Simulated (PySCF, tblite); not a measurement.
# C₅H₁₀SeSi: geometry, infrared bands and NMR shifts

Wanted: the infrared bands and NMR shifts of C₅H₁₀SeSi (`C#C[Si@@H]([SeH])CCC`), by calculation.

Programs: tblite 0.8.0 and PySCF 2.14.0, with density-fitted response routines of our own. Each step states its level of theory. These are calculated values for one molecule in the gas phase, unless marked as measured. Atoms count from 0, in the outputs and in this text.

### Step 1. The molecule as given

17 atoms, charge 0, multiplicity 1; geometry from: force field or distance geometry start.

Bonds of the start (Å): C0–C1 1.20, C1–Si2 1.83, Si2–Se3 2.26, Si2–C4 1.86, C4–C5 1.50, C5–C6 1.51, C0–H7 1.07, Si2–H8 1.49, Se3–H9 1.53, C4–H10 1.13, C4–H11 1.10, C5–H12 1.10, C5–H13 1.13, C6–H14 1.11, C6–H15 1.09, C6–H16 1.11.

### Step 2. Optimising the geometry with GFN2-xTB

What the job is given:

```
{"job": {"kind": "relax", "xc": "GFN2-xTB", "basis": "xTB"}, "charge": 0, "multiplicity": 1}
C     -3.266300     0.967600    -1.645800
C     -2.344900     0.750800    -0.909200
Si    -0.936000     0.402900     0.207400
Se    -1.585300    -1.049900     1.813800
C      0.482900    -0.244700    -0.799000
C      1.592800    -0.780000     0.055300
C      2.089200     0.349700     0.927300
H     -4.084000     1.169900    -2.298200
H     -0.586500     1.708600     0.825900
H     -2.672200    -2.026000     1.346400
H      0.089500    -1.039500    -1.504600
H      0.879000     0.580000    -1.406800
H      1.300600    -1.683200     0.619600
H      2.413600    -1.072500    -0.669400
H      1.293100     0.754600     1.593200
H      2.378900     1.174400     0.269600
H      2.948600     0.049200     1.564600
```

The run is started by

```
> OMP_NUM_THREADS=1 python probes_run.py task.json out
```

This one command runs all jobs of the session in turn.

Standard output:

```text
step      E/eV     max force
  0    -561.43119    1.671
  1    -561.57991    1.051
  2    -561.60830    3.184
  3    -561.66904    0.814
  4    -561.70094    0.689
  5    -561.73857    0.438
  6    -561.77389    0.614
  7    -561.79852    0.436
  8    -561.81342    0.334
  9    -561.82534    0.309
 10    -561.83861    0.398
 11    -561.85039    0.366
 12    -561.85698    0.185
 13    -561.85980    0.147
 14    -561.86165    0.135
 15    -561.86402    0.162
 16    -561.86669    0.129
 17    -561.86930    0.115
 18    -561.87143    0.115
 19    -561.87302    0.095
 20    -561.87428    0.082
 21    -561.87550    0.099
 22    -561.87684    0.099
 23    -561.87820    0.092
 24    -561.87938    0.097
 25    -561.88035    0.073
 26    -561.88116    0.073
 27    -561.88187    0.060
 28    -561.88249    0.085
 29    -561.88302    0.080
 30    -561.88353    0.057
 31    -561.88413    0.061
 32    -561.88480    0.081
 33    -561.88550    0.103
 34    -561.88619    0.091
 35    -561.88686    0.058
 36    -561.88743    0.056
 37    -561.88792    0.063
 38    -561.88841    0.074
 39    -561.88904    0.066
 40    -561.88980    0.080
 41    -561.89049    0.062
 42    -561.89089    0.042
 43    -561.89111    0.038
 44    -561.89130    0.038
 45    -561.89149    0.030
 46    -561.89163    0.028
 47    -561.89173    0.028
 48    -561.89182    0.027
 49    -561.89192    0.027
 50    -561.89202    0.022
 51    -561.89210    0.026
 52    -561.89216    0.024
 53    -561.89223    0.021
 54    -561.89231    0.023
 55    -561.89239    0.024
 56    -561.89244    0.020
 57    -561.89249    0.018
 58    -561.89257    0.024
 59    -561.89267    0.029
 60    -561.89281    0.030
 61    -561.89297    0.038
 62    -561.89314    0.040
 63    -561.89336    0.041
 64    -561.89365    0.045
 65    -561.89392    0.035
 66    -561.89409    0.027
 67    -561.89420    0.034
 68    -561.89431    0.033
 69    -561.89444    0.040
 70    -561.89457    0.028
 71    -561.89469    0.032
 72    -561.89479    0.030
 73    -561.89489    0.028
 74    -561.89501    0.027
 75    -561.89512    0.023
 76    -561.89521    0.023
 77    -561.89530    0.026
 78    -561.89538    0.025
 79    -561.89546    0.028
 80    -561.89553    0.021
 81    -561.89558    0.016
 82    -561.89562    0.018
 83    -561.89567    0.024
 84    -561.89573    0.024
 85    -561.89580    0.016
 86    -561.89585    0.020
 87    -561.89591    0.022
 88    -561.89597    0.027
 89    -561.89606    0.025
 90    -561.89618    0.025
 91    -561.89628    0.023
 92    -561.89635    0.020
 93    -561.89640    0.019
 94    -561.89646    0.017
 95    -561.89652    0.020
 96    -561.89659    0.018
 97    -561.89666    0.021
 98    -561.89677    0.026
 99    -561.89691    0.036
100    -561.89713    0.039
101    -561.89742    0.041
102    -561.89770    0.050
103    -561.89793    0.057
104    -561.89830    0.073
105    -561.89884    0.071
106    -561.89957    0.251
107    -561.90059    0.066
108    -561.90176    0.062
109    -561.90282    0.168
110    -561.90394    0.151
111    -561.90734    0.164
112    -561.90837    0.351
113    -561.90334    0.731
114    -561.91273    0.184
115    -561.91378    0.103
116    -561.91491    0.101
117    -561.91601    0.089
118    -561.91672    0.137
119    -561.91811    0.143
120    -561.92097    0.113
121    -561.92188    0.099
122    -561.92308    0.090
123    -561.92407    0.106
124    -561.92522    0.082
125    -561.92603    0.062
126    -561.92655    0.052
127    -561.92681    0.037
128    -561.92703    0.040
129    -561.92722    0.032
130    -561.92744    0.025
131    -561.92759    0.026
132    -561.92790    0.033
133    -561.92815    0.036
134    -561.92838    0.038
135    -561.92864    0.041
136    -561.92901    0.053
137    -561.92941    0.048
138    -561.92970    0.042
139    -561.92986    0.035
140    -561.92999    0.038
141    -561.93014    0.029
142    -561.93041    0.026
143    -561.93055    0.023
144    -561.93070    0.026
145    -561.93082    0.025
146    -561.93094    0.024
147    -561.93105    0.036
148    -561.93117    0.019
149    -561.93130    0.020
150    -561.93146    0.027
151    -561.93162    0.031
152    -561.93178    0.031
153    -561.93196    0.038
154    -561.93220    0.040
155    -561.93248    0.046
156    -561.93275    0.029
157    -561.93293    0.036
158    -561.93305    0.026
159    -561.93316    0.022
160    -561.93328    0.014
161    -561.93335    0.015
162    -561.93339    0.012
163    -561.93341    0.012
164    -561.93342    0.012
165    -561.93343    0.011
166    -561.93344    0.009
```

Step by step: (not every step is listed)

| step | energy from step 0 (eV) | largest force (eV/Å) |
| --- | --- | --- |
| 0 | 0.0000 | 1.6710 |
| 1 | -0.1487 | 1.0509 |
| 2 | -0.1771 | 3.1840 |
| 3 | -0.2378 | 0.8135 |
| 4 | -0.2697 | 0.6891 |
| 5 | -0.3074 | 0.4377 |
| 6 | -0.3427 | 0.6142 |
| 7 | -0.3673 | 0.4357 |
| 8 | -0.3822 | 0.3344 |
| 23 | -0.4470 | 0.0924 |
| 38 | -0.4572 | 0.0744 |
| 53 | -0.4610 | 0.0210 |
| 68 | -0.4631 | 0.0328 |
| 83 | -0.4645 | 0.0238 |
| 98 | -0.4656 | 0.0256 |
| 113 | -0.4721 | 0.7314 |
| 128 | -0.4958 | 0.0402 |
| 143 | -0.4994 | 0.0233 |
| 158 | -0.5019 | 0.0264 |
| 161 | -0.5022 | 0.0149 |
| 162 | -0.5022 | 0.0115 |
| 163 | -0.5022 | 0.0119 |
| 164 | -0.5022 | 0.0119 |
| 165 | -0.5022 | 0.0110 |
| 166 | -0.5023 | 0.0091 |

Distances of close pairs at the start and the end, largest changes first:

| bond | before (Å) | after (Å) | change (Å) |
| --- | --- | --- | --- |
| Se3–H9 | 1.534 | 1.430 | -0.104 |
| Si2–Se3 | 2.261 | 2.314 | +0.053 |
| Si2–C4 | 1.856 | 1.905 | +0.048 |
| C4–H10 | 1.133 | 1.092 | -0.041 |
| C5–H13 | 1.133 | 1.093 | -0.040 |
| C4–C5 | 1.499 | 1.526 | +0.026 |
| C6–H14 | 1.114 | 1.089 | -0.025 |
| C6–H16 | 1.111 | 1.087 | -0.024 |

The end geometry stands in the next job.

### Step 3. Infrared spectrum with GFN2-xTB

What the job is given:

```
{"job": {"kind": "ir", "xc": "GFN2-xTB", "basis": "xTB"}, "charge": 0, "multiplicity": 1}
C     -3.431536     0.628515    -1.746208
C     -2.461415     0.582074    -1.037424
Si    -1.004364     0.444496     0.096762
Se    -1.411669    -1.281127     1.583199
C      0.555557    -0.031597    -0.886936
C      1.623948    -0.725851    -0.047491
C      2.185642     0.178697     1.039681
H     -4.273716     0.680348    -2.375319
H     -0.896304     1.689515     0.866361
H     -2.744729    -0.865926     1.891308
H      0.266160    -0.689144    -1.709312
H      0.975607     0.867338    -1.340063
H      1.194171    -1.622379     0.414935
H      2.436340    -1.056694    -0.700110
H      1.414527     0.427864     1.766829
H      2.566224     1.102938     0.608810
H      2.998557    -0.317036     1.565068
```

Standard output:

```text
mode    cm-1     km/mol
  1      41.8      0.13
  2      73.8      0.44
  3      81.9      0.61
  4     114.0      1.33
  5     137.7      6.24
  6     143.7      9.96
  7     217.7      1.19
  8     258.5      6.50
  9     263.3     18.85
 10     287.9      6.09
 11     343.4     60.40
 12     409.1      3.97
 13     571.9     37.89
 14     600.4    132.49
 15     627.6     41.57
 16     664.6    117.35
 17     681.3     87.79
 18     686.5    122.39
 19     732.8    106.54
 20     770.0     78.30
 21     844.9     10.43
 22     942.3      1.87
 23    1023.8     23.22
 24    1064.5      6.63
 25    1121.9      7.61
 26    1200.8      3.41
 27    1242.8      5.49
 28    1295.3      5.15
 29    1344.3      4.34
 30    1417.0      6.04
 31    1470.5      0.34
 32    1494.8      0.32
 33    1502.1      1.21
 34    1503.0      3.67
 35    2128.4    363.72
 36    2201.1    214.87
 37    2202.7     83.24
 38    2922.5     54.98
 39    2961.2     35.21
 40    2969.1     50.69
 41    2984.6     26.03
 42    3018.2     65.97
 43    3025.3     37.19
 44    3039.7     28.61
 45    3353.6      0.01
```

Which atoms move in the most intense modes:

| cm⁻¹ | km/mol | atoms |
| --- | --- | --- |
| 600 | 132.5 | H8 81 % |
| 665 | 117.3 | Si2 24 %, H7 19 %, C4 18 %, C0 11 % |
| 681 | 87.8 | H7 69 %, C0 17 % |
| 686 | 122.4 | H7 68 %, C0 13 %, H8 11 % |
| 733 | 106.5 | Si2 45 %, C4 18 % |
| 2128 | 363.7 | H9 99 % |
| 2201 | 214.9 | H8 86 % |
| 2203 | 83.2 | C1 50 %, C0 31 %, H8 11 % |

### Step 4. NMR shieldings: PBE0/pcSseg-1

Settings changed since step 3:

```diff
@@ -1,2 +1,2 @@
-{"job": {"kind": "ir", "xc": "GFN2-xTB", "basis": "xTB"}, "charge": 0, "multiplicity": 1}
+{"job": {"kind": "nmr", "xc": "PBE0", "basis": "pcSseg-1"}, "charge": 0, "multiplicity": 1}
 C     -3.431536     0.628515    -1.746208
```

With the program's defaults for keys left out, this is: GIAO PBE0/pcSseg-1 NMR shielding, non-relativistic, gas phase.

Standard output:

```text
coarse grid: 64368 points
cycle   1  E = -2886.5612395608  dE = -4.435e-01  |g| = 7.967e-01  |ddm| = 3.821e+00
cycle   2  E = -2886.5609436961  dE =  2.959e-04  |g| = 5.927e-01  |ddm| = 1.003e+00
cycle   3  E = -2886.6255070939  dE = -6.456e-02  |g| = 1.564e-01  |ddm| = 5.866e-01
cycle   4  E = -2886.6300120713  dE = -4.505e-03  |g| = 8.351e-02  |ddm| = 1.630e-01
cycle   5  E = -2886.6316966330  dE = -1.685e-03  |g| = 2.025e-02  |ddm| = 6.914e-02
cycle   6  E = -2886.6317945796  dE = -9.795e-05  |g| = 3.760e-03  |ddm| = 1.685e-02
cycle   7  E = -2886.6317982721  dE = -3.692e-06  |g| = 8.527e-04  |ddm| = 4.406e-03
final grid: 134760 points
cycle   8  E = -2886.6318614674  dE = -2.490e-08  |g| = 9.083e-04  |ddm| = 2.570e-03
cycle   9  E = -2886.6318613715  dE =  9.589e-08  |g| = 1.074e-03  |ddm| = 2.042e-03
cycle  10  E = -2886.6318616870  dE = -3.155e-07  |g| = 9.355e-05  |ddm| = 1.128e-03
cycle  11  E = -2886.6318616890  dE = -1.940e-09  |g| = 3.218e-05  |ddm| = 9.623e-05
cycle  12  E = -2886.6318616892  dE = -2.401e-10  |g| = 8.468e-06  |ddm| = 2.457e-05
converged SCF energy = -2886.6318616892

GIAO shielding tensors (ppm)
atom      isotropic    diamagn.    paramagn.     s11        s22        s33       span
  0 C       80.961     260.485    -179.524      1.201      5.118    236.564    235.362
  1 C       96.671     259.159    -162.488     -4.927      2.123    292.818    297.745
  2 Si     375.595     879.029    -503.434    336.525    371.321    418.939     82.414
  3 Se    2198.055    3001.613    -803.558   1989.656   2071.992   2532.517    542.861
  4 C      166.491     253.804     -87.312    155.886    160.551    183.036     27.150
  5 C      164.698     247.289     -82.591    160.327    162.908    170.858     10.531
  6 C      168.891     247.917     -79.026    157.268    163.732    185.673     28.406
  7 H       29.524      32.967      -3.443     24.484     24.648     39.440     14.956
  8 H       26.149      28.248      -2.099     23.053     23.804     31.589      8.536
  9 H       31.598      29.642       1.957     21.536     25.841     47.417     25.881
 10 H       30.274      31.718      -1.444     25.218     28.798     36.807     11.589
 11 H       30.662      31.770      -1.108     26.087     29.172     36.727     10.640
 12 H       30.207      31.692      -1.484     25.412     31.243     33.966      8.555
 13 H       29.884      29.761       0.123     24.124     28.058     37.471     13.348
 14 H       30.540      30.275       0.265     25.103     32.263     34.255      9.152
 15 H       30.939      29.657       1.282     26.896     28.620     37.301     10.406
 16 H       30.471      27.925       2.546     26.102     26.945     38.366     12.263
```

Wall time 72 s (1 thread of Arm Neoverse N1, shared host); peak memory 0.84 GiB.

Shifts follow as δ = σ(reference) − σ, with reference shieldings (ppm) from runs at the same level and on the same kind of geometry: ¹H TMS 31.72, ¹³C TMS 186.9, ²⁹Si TMS 349.2, ⁷⁷Se Me2Se 1758. The references are single molecules in the gas phase. Atoms listed in one row are averaged.

| atoms | environment | σ (ppm) | δ (ppm) |
| --- | --- | --- | --- |
| C0 | terminal alkyne carbon | 81.0 | 106.0 |
| C1 | alkyne carbon | 96.7 | 90.3 |
| C5 | sp3 CH2 | 164.7 | 22.2 |
| C4 | sp3 CH2 bonded to Si | 166.5 | 20.4 |
| C6 | methyl carbon | 168.9 | 18.0 |
| H8 | hydrogen on a silicon bonded to 2 C, Se | 26.15 | 5.57 |
| H7 | hydrogen on a terminal alkyne carbon | 29.52 | 2.19 |
| H13 | hydrogen on an sp3 CH2 | 29.88 | 1.83 |
| H12 | hydrogen on an sp3 CH2 | 30.21 | 1.51 |
| H10 | hydrogen on an sp3 CH2 bonded to Si | 30.27 | 1.44 |
| H14, H15, H16 | hydrogen on a methyl carbon | 30.65 | 1.07 |
| H11 | hydrogen on an sp3 CH2 bonded to Si | 30.66 | 1.05 |
| H9 | hydrogen on a selenium bonded to Si | 31.60 | 0.12 |
| Si2 | silicon bonded to 2 C, Se, H | 375.6 | -26.4 |
| Se3 | selenium bonded to Si, H | 2198 | -440 |

The run also stored atomic charges by several schemes (e):

| atoms | Mulliken | IAO | Hirshfeld | ESP fit |
| --- | --- | --- | --- | --- |
| C0 | -0.20 | -0.19 | -0.08 | -0.39 |
| C1 | -0.18 | -0.33 | -0.16 | -0.04 |
| Si2 | 0.83 | 0.79 | 0.34 | 0.14 |
| Se3 | -0.44 | -0.25 | -0.09 | -0.31 |
| C4 | -0.53 | -0.53 | -0.15 | -0.22 |
| C5 | -0.29 | -0.24 | -0.07 | -0.04 |
| C6 | -0.29 | -0.42 | -0.12 | -0.06 |

Mayer bond orders: C0–C1 2.54, C1–Si2 0.92, Si2–Se3 0.94, Si2–C4 0.93, C4–C5 1.04, C5–C6 1.05.

Orbitals, density, ELF and potential are computed afterwards from the orbital file.

Frontier orbitals at PBE0/pcSseg-1, with the share of their density that lies nearest to each atom:

| orbital | energy (eV) | lies on |
| --- | --- | --- |
| HOMO | -6.86 | Se3 77 %; H9 10 % |
| LUMO | -0.45 | C0, C1 about 20 % each; Si2 19 %; Se3 17 % |

ELF in a plane through or near 6 of the atoms.

Ten even steps from '0' (0.00) to '9' (1.00):
```
0000000000000000000000000000
0000000000000000000000000000
0000000000000000000000000000
0000000000000000000000000000
0000000000000100000000000000
0000000000006620000110000000
0000000000029960003442450000
0000000000018961036767997000
0000000012235476376822998000
0000004655844891296264882000
0000039991430517487686410000
0000039996860120044554200000
0000007844960257510011000000
0000000001400676310000000000
0000000000004886476100000000
0000000000004775488300000000
0000000000001553143000000000
0000000000000010000000000000
0000000000000000000000000000
0000000000000000000000000000
```
The map spans 14.9 Å across and 10.8 Å up, centred on the molecule. Atoms in the plane (x, y in Å): C0 (3.8, 0.7), C1 (2.7, 0.3), Si2 (1.0, -0.3), C6 (-2.4, -0.3), H7 (4.8, 1.0), H16 (-3.3, -0.6).

On the surface of density 0.002 e/bohr³ the electrostatic potential runs from -0.93 V near Se3 to 1.49 V near H7.

### Step 5. Results

| quantity | value |
| --- | --- |
| strongest single infrared mode (GFN2-xTB) | 2128 cm⁻¹, 364 km/mol |
| zero-point energy (GFN2-xTB) | 80.0 kcal/mol |
| ¹³C shifts against TMS (PBE0/pcSseg-1) | 106.0, 90.3, 22.2, 20.4, 18.0 ppm |
| ¹H shifts against TMS (PBE0/pcSseg-1, means over atoms taken as alike) | 5.57, 2.19, 1.83, 1.51, 1.44, 1.07, 1.05, 0.12 ppm |
| ²⁹Si shifts against TMS (PBE0/pcSseg-1) | -26.4 ppm |
| ⁷⁷Se shifts against Me2Se (PBE0/pcSseg-1) | -440 ppm |
| surface potential, least and greatest | -0.93 V and 1.49 V |

**Reading.** Relaxing lowered the energy by 0.502 eV in 166 steps; the close pair that moved most is Se3–H9, from 1.534 to 1.430 Å. All 45 modes are real, so the xTB geometry is a minimum. The strongest single mode, at 2128 cm⁻¹, moves mainly H9. Unscaled tight-binding wavenumbers are off by several per cent, some by more. Its intensities can rank the bands wrongly. At PBE0/pcSseg-1: Shielding is most anisotropic at Se3 (span 543 ppm, paramagnetic term -804 ppm). At PBE0/pcSseg-1, counted by nearest atom on the grid, the HOMO lies on Se3 77 %; H9 10 %, the LUMO on C0, C1 about 20 % each; Si2 19 %. Spin-orbit coupling is left out, which matters for shieldings and couplings at and beside the heavy atoms.
